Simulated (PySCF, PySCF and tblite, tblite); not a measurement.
**C5H7NS2: telling isomers apart by computed NMR**

Can the signals of one isomer of C5H7NS2 be assigned among several candidates?

Computed with tblite 0.8.0 (tight binding) and PySCF 2.14.0 (DFT, with response routines of our own); each step states its level. Atoms count from 0 throughout.

## 1. The starting structure

15 atoms, charge 0, multiplicity 1; geometry from: MMFF94s geometry. This is the first candidate.

Bonds of the start (Å): C0–H10 1.09, C0–H8 1.09, C0–H9 1.09, C0–S1 1.81, C2–C6 1.39, C2–S3 1.73, C5–C6 1.43, C5–H11 1.08, C6–C7 1.49, C7–H12 1.10, C7–H13 1.09, C7–H14 1.09, N4–C5 1.33, S1–C2 1.73, S3–N4 1.65.

## 2. GFN2-xTB relaxation, isomer A, conformer 1

The job: settings as JSON, then the geometry in Å.

```
{"job": {"xc": "GFN2-xTB", "basis": "xTB", "kind": "relax"}, "charge": 0, "multiplicity": 1}
C      2.799600    -0.030300     0.181100
S      1.434800    -0.208500     1.358700
C      0.136400     0.562400     0.505500
S      0.160500     2.206700    -0.025500
N     -1.344100     2.196800    -0.702900
C     -1.884700     0.995500    -0.533000
C     -1.096300     0.015700     0.155600
C     -1.546000    -1.371500     0.449700
H      3.667900    -0.582200     0.545000
H      2.501700    -0.433200    -0.788700
H      3.068900     1.021500     0.070400
H     -2.882400     0.841700    -0.919400
H     -2.565300    -1.549500     0.065300
H     -1.570300    -1.560500     1.521800
H     -0.885100    -2.096600    -0.019100
```

The run is started by

```
OMP_NUM_THREADS=1 python ens_run.py task.json out
```

This one command runs the whole study; its stages follow in the order run.

The program printed:

```text
step      E/eV     max force
  0    -644.02090    1.625
  1    -644.08138    0.540
  2    -644.09566    0.211
  3    -644.10029    0.210
  4    -644.10401    0.173
  5    -644.10765    0.170
  6    -644.10959    0.134
  7    -644.11126    0.156
  8    -644.11281    0.122
  9    -644.11408    0.077
 10    -644.11499    0.087
 11    -644.11585    0.097
 12    -644.11690    0.102
 13    -644.11824    0.089
 14    -644.11980    0.095
 15    -644.12146    0.128
 16    -644.12306    0.136
 17    -644.12441    0.100
 18    -644.12538    0.086
 19    -644.12610    0.071
 20    -644.12675    0.083
 21    -644.12742    0.077
 22    -644.12819    0.085
 23    -644.12911    0.095
 24    -644.13022    0.090
 25    -644.13155    0.126
 26    -644.13309    0.122
 27    -644.13483    0.124
 28    -644.13706    0.151
 29    -644.14021    0.163
 30    -644.14432    0.182
 31    -644.14907    0.222
 32    -644.15423    0.201
 33    -644.15897    0.209
 34    -644.16024    0.293
 35    -644.16670    0.223
 36    -644.17074    0.147
 37    -644.17894    0.160
 38    -644.18205    0.169
 39    -644.18816    0.171
 40    -644.19148    0.130
 41    -644.19341    0.114
 42    -644.19513    0.101
 43    -644.19605    0.120
 44    -644.19674    0.067
 45    -644.19743    0.065
 46    -644.19875    0.094
 47    -644.19988    0.090
 48    -644.20090    0.074
 49    -644.20181    0.083
 50    -644.20299    0.086
 51    -644.20447    0.109
 52    -644.20599    0.093
 53    -644.20716    0.099
 54    -644.20823    0.072
 55    -644.20892    0.047
 56    -644.20929    0.047
 57    -644.20971    0.053
 58    -644.21020    0.056
 59    -644.21074    0.057
 60    -644.21141    0.065
 61    -644.21226    0.082
 62    -644.21313    0.092
 63    -644.21377    0.063
 64    -644.21422    0.054
 65    -644.21457    0.039
 66    -644.21457    0.039
 67    -644.21469    0.029
 68    -644.21483    0.028
 69    -644.21491    0.023
 70    -644.21502    0.022
 71    -644.21510    0.023
 72    -644.21522    0.031
 73    -644.21536    0.038
 74    -644.21553    0.037
 75    -644.21573    0.035
 76    -644.21595    0.037
 77    -644.21618    0.036
 78    -644.21641    0.041
 79    -644.21659    0.038
 80    -644.21673    0.028
 81    -644.21684    0.029
 82    -644.21694    0.025
 83    -644.21703    0.024
 84    -644.21711    0.025
 85    -644.21722    0.028
 86    -644.21735    0.032
 87    -644.21750    0.030
 88    -644.21763    0.025
 89    -644.21773    0.022
 90    -644.21781    0.023
 91    -644.21789    0.023
 92    -644.21796    0.021
 93    -644.21802    0.021
 94    -644.21808    0.024
 95    -644.21816    0.026
 96    -644.21824    0.028
 97    -644.21831    0.025
 98    -644.21836    0.019
 99    -644.21842    0.023
100    -644.21847    0.027
101    -644.21852    0.025
102    -644.21857    0.020
103    -644.21860    0.014
104    -644.21862    0.010
105    -644.21864    0.008
106    -644.21865    0.009
107    -644.21866    0.011
108    -644.21867    0.012
109    -644.21868    0.010
110    -644.21869    0.010
111    -644.21871    0.011
112    -644.21873    0.011
113    -644.21875    0.009
114    -644.21876    0.006
115    -644.21876    0.007
116    -644.21877    0.007
117    -644.21878    0.007
118    -644.21879    0.005
119    -644.21879    0.004
120    -644.21879    0.005
121    -644.21879    0.005
122    -644.21879    0.005
123    -644.21880    0.003
```

The energy fell by 0.198 eV, and the atoms moved 0.51 Å (root mean square).

## 3. Shieldings, isomer A, conformer 1: PBE0/pcSseg-1

The job: settings as JSON, then the geometry in Å.

```
{"job": {"xc": "PBE0", "basis": "pcSseg-1", "kind": "nmr", "pop": true}, "charge": 0, "multiplicity": 1}
C      2.914680     0.175547     0.230462
S      1.467646    -0.833247     0.651680
C      0.188367     0.204804     0.092779
S      0.428369     1.797005    -0.550541
N     -1.160637     2.044920    -0.809509
C     -1.864623     1.007265    -0.439604
C     -1.158690    -0.090232     0.088266
C     -1.757441    -1.364086     0.577150
H      3.787216    -0.399057     0.524033
H      2.927383     0.362164    -0.839668
H      2.876275     1.111436     0.780891
H     -2.933603     1.047761    -0.562160
H     -2.704783    -1.552107     0.078035
H     -1.936413    -1.310414     1.651252
H     -1.078159    -2.193767     0.391160
```

The program printed:

```text
coarse grid: 14080 points
cycle   1  E = -1045.1362759115  dE =  1.367e+00  |g| = 3.824e-01  |ddm| = 3.964e+00
cycle   2  E = -1045.0882648515  dE =  4.801e-02  |g| = 5.859e-01  |ddm| = 1.033e+00
cycle   3  E = -1045.1695181222  dE = -8.125e-02  |g| = 1.349e-01  |ddm| = 7.086e-01
cycle   4  E = -1045.1735156650  dE = -3.998e-03  |g| = 5.027e-02  |ddm| = 1.724e-01
cycle   5  E = -1045.1741000472  dE = -5.844e-04  |g| = 1.885e-02  |ddm| = 7.544e-02
cycle   6  E = -1045.1741878293  dE = -8.778e-05  |g| = 5.511e-03  |ddm| = 2.488e-02
cycle   7  E = -1045.1741946143  dE = -6.785e-06  |g| = 1.368e-03  |ddm| = 5.666e-03
final grid: 128128 points
cycle   8  E = -1045.2244434533  dE = -2.472e-05  |g| = 1.099e-02  |ddm| = 3.706e-02
cycle   9  E = -1045.2244138307  dE =  2.962e-05  |g| = 1.536e-02  |ddm| = 2.600e-02
cycle  10  E = -1045.2244719441  dE = -5.811e-05  |g| = 1.541e-03  |ddm| = 1.709e-02
cycle  11  E = -1045.2244725694  dE = -6.253e-07  |g| = 2.903e-04  |ddm| = 1.979e-03
cycle  12  E = -1045.2244725856  dE = -1.624e-08  |g| = 1.457e-04  |ddm| = 4.367e-04
cycle  13  E = -1045.2244725905  dE = -4.886e-09  |g| = 4.985e-05  |ddm| = 1.842e-04
cycle  14  E = -1045.2244725911  dE = -5.207e-10  |g| = 2.108e-05  |ddm| = 6.176e-05
converged SCF energy = -1045.2244725911

GIAO shielding tensors (ppm)
atom      isotropic    diamagn.    paramagn.     s11        s22        s33       span
  0 C      164.882     253.079     -88.197    149.390    159.879    185.377     35.987
  1 S      481.753    1057.945    -576.192    286.500    475.797    682.963    396.463
  2 C       14.272     267.425    -253.153    -56.450     -5.460    104.726    161.176
  3 S      120.062    1059.462    -939.400    -69.994    189.773    240.407    310.401
  4 N      -63.266     332.709    -395.975   -307.156   -110.053    227.411    534.567
  5 C       24.379     250.519    -226.140    -52.654     24.057    101.735    154.389
  6 C       56.805     260.954    -204.149    -14.130     40.909    143.636    157.766
  7 C      174.559     244.649     -70.090    160.989    174.632    188.055     27.067
  8 H       29.183      28.533       0.650     23.760     26.321     37.469     13.709
  9 H       29.178      30.911      -1.732     24.752     27.081     35.702     10.950
 10 H       29.111      30.650      -1.539     24.535     27.099     35.698     11.162
 11 H       23.529      30.359      -6.829     19.817     24.982     25.789      5.972
 12 H       29.199      28.086       1.113     23.681     27.756     36.159     12.478
 13 H       29.475      27.956       1.520     25.256     26.519     36.650     11.394
 14 H       29.392      29.647      -0.254     23.458     30.624     34.094     10.635
```

Run time: 25 s. Hardware: 1 thread of Arm Neoverse V1, shared host.

This run: HOMO -6.36 eV, LUMO -0.73 eV; dipole 2.27 D.

## 4. Averages, isomer A: properties at PBE0/pcSseg-1

The job: settings as JSON, then the geometry in Å.

```
{"job": {"study": "conf", "smiles": "CSc1sncc1C", "search": {"seed": 5012, "n_embed": 60, "ff_keep": 14, "window": 2.5, "nmax": 4, "temps": [250, 298.15, 350], "t_ref": 298.15, "order": 0.002}, "level": {"nmr": {"xc": "PBE0", "basis": "pcSseg-1"}}, "kind": "conf"}, "charge": 0, "multiplicity": 1}
C      2.914680     0.175547     0.230462
S      1.467646    -0.833247     0.651680
C      0.188367     0.204804     0.092779
S      0.428369     1.797005    -0.550541
N     -1.160637     2.044920    -0.809509
C     -1.864623     1.007265    -0.439604
C     -1.158690    -0.090232     0.088266
C     -1.757441    -1.364086     0.577150
H      3.787216    -0.399057     0.524033
H      2.927383     0.362164    -0.839668
H      2.876275     1.111436     0.780891
H     -2.933603     1.047761    -0.562160
H     -2.704783    -1.552107     0.078035
H     -1.936413    -1.310414     1.651252
H     -1.078159    -2.193767     0.391160
```

The program printed:

```text
conformer  sym    E(xTB)   E(DFT)   G(298.15 K)  weight  dipole/D
    1     C1      0.000    0.000    0.000   1.0000    2.267

mean shielding (ppm) by class
class atoms           250 K   298.15 K      350 K
  0 C  0            164.882    164.882    164.882
  1 S  1            481.753    481.753    481.753
  2 C  2             14.272     14.272     14.272
  3 S  3            120.062    120.062    120.062
  4 N  4            -63.266    -63.266    -63.266
  5 C  5             24.379     24.379     24.379
  6 C  6             56.805     56.805     56.805
  7 C  7            174.559    174.559    174.559
  8 H  8,9,10        29.157     29.157     29.157
  9 H  11            23.529     23.529     23.529
 10 H  12,13,14      29.355     29.355     29.355
```

The search (ETKDG and KDG, MMFF94s, GFN2-xTB) embedded 60 structures, kept 1 distinct ones after the force field and 1 after xTB; 1 was carried on (window 2.5 kcal/mol at the search's own energies). Energies: PBE0/pcSseg-1 with D3(BJ).

The conformers at 298 K:

| no. | group | mirror pair | ΔE xTB | ΔE DFT | ΔG | weight (%) | μ (D) | C0–S1–C2–S3 (°) | A, B, C (GHz) |
| --- | --- | --- | --- | --- | --- | --- | --- | --- | --- |
| 1 | C1 | no | 0.00 | 0.00 | 0.00 | 100.0 | 2.27 | -4 | 2.18, 1.39, 0.86 |

Energies in kcal/mol. ΔG holds xTB vibrations and rotation, symmetry numbers and mirror pairs.

Shifts against references run at the same level (13C TMS 186.9, 33S CS2 504, 15N NH3 267.7, 1H TMS 31.72 ppm of shielding), by class of atoms, at 298 K:

| atoms | environment | average |
| --- | --- | --- |
| C2 | aromatic carbon bearing sulfur | 172.7 |
| C5 | aromatic CH next to a ring nitrogen | 162.5 |
| C6 | substituted aromatic carbon | 130.1 |
| C0 | methyl carbon bonded to S | 22.0 |
| C7 | methyl carbon on an aromatic ring | 12.4 |
| H11 | hydrogen on an aromatic CH next to a ring nitrogen | 8.19 |
| H8, H9, H10 | hydrogen on a methyl carbon bonded to S | 2.56 |
| H12, H13, H14 | hydrogen on a methyl carbon on an aromatic ring | 2.36 |
| S3 | aromatic ring sulfur | 384 |
| S1 | sulfide sulfur | 22 |
| N4 | pyridine-type nitrogen of an azole | 331.0 |

Effective distances for nuclear Overhauser effects, ⟨r⁻⁶⟩^(−1/6) over all pairs of two classes (Å): H11···H12 3.06.

## 5. GFN2-xTB relaxation, isomer B, conformer 1

The job: settings as JSON, then the geometry in Å.

```
{"job": {"xc": "GFN2-xTB", "basis": "xTB", "kind": "relax"}, "charge": 0, "multiplicity": 1}
C      2.927500    -0.230500     0.259300
S      1.303000    -1.021000     0.421700
C      0.220300     0.255200    -0.073700
N      0.687400     1.449800    -0.460300
S     -0.579700     2.419000    -0.858900
C     -1.804300     1.268700    -0.552100
C     -1.216900     0.094700    -0.113700
C     -1.965600    -1.133400     0.267400
H      2.997300     0.643900     0.913600
H      3.694900    -0.937400     0.556200
H      3.095900     0.067500    -0.778500
H     -2.848700     1.497600    -0.692900
H     -3.056000    -0.991400     0.155400
H     -1.779100    -1.404500     1.305500
H     -1.680500    -1.970200    -0.371000
```

The program printed:

```text
step      E/eV     max force
  0    -644.27768    1.708
  1    -644.33208    0.551
  2    -644.34620    0.373
  3    -644.35857    0.198
  4    -644.36119    0.143
  5    -644.36391    0.141
  6    -644.36619    0.150
  7    -644.36937    0.169
  8    -644.37161    0.147
  9    -644.37310    0.122
 10    -644.37423    0.094
 11    -644.37548    0.104
 12    -644.37690    0.092
 13    -644.37844    0.117
 14    -644.37995    0.110
 15    -644.38132    0.089
 16    -644.38233    0.075
 17    -644.38292    0.062
 18    -644.38325    0.041
 19    -644.38344    0.036
 20    -644.38344    0.036
 21    -644.38352    0.025
 22    -644.38361    0.025
 23    -644.38365    0.027
 24    -644.38372    0.018
 25    -644.38375    0.017
 26    -644.38378    0.016
 27    -644.38380    0.012
 28    -644.38381    0.011
 29    -644.38382    0.010
 30    -644.38383    0.010
 31    -644.38384    0.008
 32    -644.38384    0.004
```

The energy fell by 0.106 eV, and the atoms moved 0.06 Å (root mean square).

## 6. Shieldings, isomer B, conformer 1: PBE0/pcSseg-1

The job: settings as JSON, then the geometry in Å.

```
{"job": {"xc": "PBE0", "basis": "pcSseg-1", "kind": "nmr", "pop": false}, "charge": 0, "multiplicity": 1}
C      2.865264    -0.216600     0.251792
S      1.263614    -1.042521     0.432992
C      0.205905     0.246529    -0.073914
N      0.687896     1.405067    -0.440728
S     -0.519327     2.427236    -0.865179
C     -1.754909     1.275172    -0.546952
C     -1.213668     0.103985    -0.112691
C     -1.934858    -1.139711     0.268557
H      2.886587     0.655605     0.897136
H      3.622760    -0.935898     0.545697
H      2.992993     0.080970    -0.783977
H     -2.785426     1.525119    -0.695939
H     -3.008366    -1.009013     0.162311
H     -1.704144    -1.401612     1.300399
H     -1.608734    -1.966340    -0.361416
```

The program printed:

```text
coarse grid: 14080 points
cycle   1  E = -1045.1456008149  dE =  1.358e+00  |g| = 3.689e-01  |ddm| = 3.953e+00
cycle   2  E = -1045.1300707076  dE =  1.553e-02  |g| = 4.619e-01  |ddm| = 8.322e-01
cycle   3  E = -1045.1771163461  dE = -4.705e-02  |g| = 1.130e-01  |ddm| = 4.921e-01
cycle   4  E = -1045.1794123409  dE = -2.296e-03  |g| = 4.919e-02  |ddm| = 1.317e-01
cycle   5  E = -1045.1800128983  dE = -6.006e-04  |g| = 1.097e-02  |ddm| = 6.521e-02
cycle   6  E = -1045.1800411409  dE = -2.824e-05  |g| = 4.389e-03  |ddm| = 1.673e-02
cycle   7  E = -1045.1800452038  dE = -4.063e-06  |g| = 1.673e-03  |ddm| = 5.705e-03
final grid: 128128 points
cycle   8  E = -1045.2309507826  dE = -2.621e-05  |g| = 1.050e-02  |ddm| = 3.653e-02
cycle   9  E = -1045.2309270703  dE =  2.371e-05  |g| = 1.450e-02  |ddm| = 2.243e-02
cycle  10  E = -1045.2309761748  dE = -4.910e-05  |g| = 1.741e-03  |ddm| = 1.456e-02
cycle  11  E = -1045.2309768250  dE = -6.503e-07  |g| = 4.648e-04  |ddm| = 1.953e-03
cycle  12  E = -1045.2309768757  dE = -5.067e-08  |g| = 1.407e-04  |ddm| = 6.098e-04
cycle  13  E = -1045.2309768804  dE = -4.693e-09  |g| = 3.879e-05  |ddm| = 1.563e-04
cycle  14  E = -1045.2309768807  dE = -3.051e-10  |g| = 1.670e-05  |ddm| = 5.722e-05
converged SCF energy = -1045.2309768807

GIAO shielding tensors (ppm)
atom      isotropic    diamagn.    paramagn.     s11        s22        s33       span
  0 C      166.861     250.236     -83.375    157.736    162.476    180.371     22.635
  1 S      473.439    1058.036    -584.596    227.121    456.067    737.131    510.010
  2 C       17.746     259.636    -241.890    -49.886      8.746     94.379    144.265
  3 N      -41.457     328.840    -370.298   -262.029    -80.054    217.710    479.739
  4 S      117.530    1056.874    -939.345   -103.832    226.551    229.870    333.702
  5 C       33.404     258.987    -225.582    -55.819     29.544    126.488    182.307
  6 C       52.337     262.214    -209.876    -21.055     36.973    141.094    162.149
  7 C      173.122     244.576     -71.454    160.016    170.820    188.532     28.516
  8 H       28.780      29.994      -1.214     23.745     26.545     36.050     12.304
  9 H       29.552      28.257       1.295     24.222     26.804     37.628     13.406
 10 H       28.776      29.988      -1.212     23.739     26.542     36.047     12.308
 11 H       23.715      32.646      -8.932     21.949     23.072     26.122      4.173
 12 H       29.154      27.796       1.358     23.092     28.548     35.823     12.730
 13 H       29.403      28.669       0.734     24.462     28.515     35.232     10.771
 14 H       29.406      28.652       0.754     24.486     28.468     35.263     10.778
```

It took 23 s on 1 thread of Arm Neoverse V1, shared host.

This run: HOMO -6.29 eV, LUMO -0.70 eV; dipole 1.26 D.

(Continued in part 2 of 4.)
